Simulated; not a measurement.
## CH4BN, SMILES BN=C: the interaction energy of a dimer with the counterpoise correction, step by step

With the program's Python interface.

The cells in order, each with its output:

```python
import dft
```

```python
params = {
    "basis_set": "cc-pVDZ",
    "functional": "r2scan",
    "dispersion": "d4",
}
```

```python
FIRST = [
    ("B", (-0.9732, 0.2404, -0.6315)),
    ("N", (-0.1429, -0.7277, 0.0515)),
    ("C", (0.9177, -0.3879, 0.6313)),
    ("H", (-1.9401, -0.0603, -1.1783)),
    ("H", (-0.7289, 1.4244, -0.6805)),
    ("H", (1.5509, -1.1346, 1.1296)),
    ("H", (1.3168, 0.6457, 0.6777)),
]
SECOND = [
    ("B", (-0.1166, 3.8691, -1.6794)),
    ("N", (-0.7185, 4.3204, -0.4436)),
    ("C", (-0.3305, 3.8888, 0.6698)),
    ("H", (-0.4723, 4.2465, -2.7067)),
    ("H", (0.7961, 3.0769, -1.7361)),
    ("H", (-0.8083, 4.2232, 1.6007)),
    ("H", (0.4783, 3.145, 0.8194)),
]
```

```python
def energy(atoms, ghosts=()):
    molecule = dft.Crystal.molecule()
    for symbol, xyz in atoms:
        molecule = molecule.atom(symbol, xyz)
    calc = (
        molecule.calculation()
        .basis(gaussian=params["basis_set"])
        .functional(params["functional"], dispersion=params["dispersion"])
    )
    deck = calc.input()
    if ghosts:
        deck = deck.set(dft.key.basis.gaussian.ghost_atoms, [{"symbol": s, "position_ang": list(xyz)} for s, xyz in ghosts])
    return dft.Session.from_dict(deck).plan().execute().report["free_energy_ev"]
```

```python
# ghost atoms carry the functions of the partner
both = energy(FIRST + SECOND)
alone = energy(FIRST) + energy(SECOND)
ghosted = energy(FIRST, SECOND) + energy(SECOND, FIRST)
print(f"dimer {both:.6f} eV")
print(f"interaction, uncorrected   {23.060548 * (both - alone):8.3f} kcal/mol")
print(f"interaction, counterpoise  {23.060548 * (both - ghosted):8.3f} kcal/mol")
print(f"basis-set superposition    {23.060548 * (alone - ghosted):8.3f} kcal/mol")
```

    dimer -6530.325809 eV
    interaction, uncorrected      0.004 kcal/mol
    interaction, counterpoise     0.283 kcal/mol
    basis-set superposition       0.279 kcal/mol

Uncorrected it is 0.004 kcal/mol, with the counterpoise correction 0.283 kcal/mol; the difference, 0.28 kcal/mol, is the superposition error. 

What to keep in mind:
- Total energies depend on the basis set; only differences at equal settings carry meaning.
- The dimer is a generated trial pose of unrelaxed monomers, not a minimum, so the figure is no binding energy, and the basis set is small.
- Finished in 23 s on 1 thread of Arm Neoverse V1 (shared host), peak memory 0.24 GiB.
